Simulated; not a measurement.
Run this with the DFT code, driven from Python and show what comes out.

The script, `tae.py`:
```python
'''Energy to split CH6GeOSi into its atoms.'''

from collections import Counter
from dataclasses import dataclass

import dft as az
from ase import Atoms


@dataclass
class Options:
    basis: str = 'def2-SVP'
    method: str = 'mp2'


opts = Options()


def energy_of(molecule, charge=0, unpaired=0):
    calc = molecule.calculation().basis(gaussian=opts.basis).correlation(opts.method)
    if charge:
        calc = calc.charge(charge)
    if unpaired:
        calc = calc.spin('collinear', total=unpaired)
    report = calc.run(threads=1).report
    if report['published_state_doubts']:
        print('  doubts:', report['published_state_doubts'])
    return report['free_energy_ev']

atoms = Atoms(['C', 'O', 'Ge', 'Si', 'H', 'H', 'H', 'H', 'H', 'H'], positions=[
    (-0.7267, 0.6829, -0.6475),
    (-0.9631, -0.6499, -0.9692),
    (0.2292, -1.4058, 0.1013),
    (0.66, 0.7487, 0.6284),
    (-0.4558, 1.2763, -1.5839),
    (-1.7119, 1.17, -0.245),
    (1.4534, -2.0337, -0.6875),
    (-0.3723, -2.2082, 1.2401),
    (0.1075, 1.1015, 2.0191),
    (1.8628, 1.267, 0.1471),
])
molecule = az.Crystal.molecule_from_ase(atoms)

# Hund ground states
unpaired = {'C': 2, 'O': 2, 'Ge': 2, 'Si': 2, 'H': 1}
counts = Counter(site.symbol for site in molecule.cartesian_sites)
atom_energy = {s: energy_of(az.Crystal.molecule().atom(s, (0, 0, 0)), 0, unpaired[s]) for s in counts}
whole = energy_of(molecule, 0, 0)
for s, e in atom_energy.items():
    print(f'{s:2s} x{counts[s]}  {e:14.5f} eV')
print(f'CH6GeOSi: {whole:.5f} eV')
split = sum(counts[s] * e for s, e in atom_energy.items()) - whole
print(f'atomisation energy (no zero-point term): {23.060548 * split:.1f} kcal/mol, {split / sum(counts.values()):.3f} eV an atom')
```

```console
$ python tae.py
C  x1     -1025.74186 eV
O  x1     -2035.99407 eV
Ge x1    -56469.87034 eV
Si x1     -7858.55633 eV
H  x6       -13.58606 eV
CH6GeOSi: -67502.47945 eV
atomisation energy (no zero-point term): 710.3 kcal/mol, 3.080 eV an atom
```

710.3 kcal/mol from the electronic energies, without the zero-point term.

Total energies depend on the basis set; only differences at equal settings carry meaning. The geometry is a force-field or estimated start, not a minimum of this method, and the basis set is short of its limit. All parts are taken at fixed geometry, without zero-point energy. In double-zeta sets correlated atomisation energies come out some 10 to 15 % low. Timing: 3.8 s on 1 thread of Arm Neoverse V1, with other jobs on the host, peak memory 0.28 GiB.
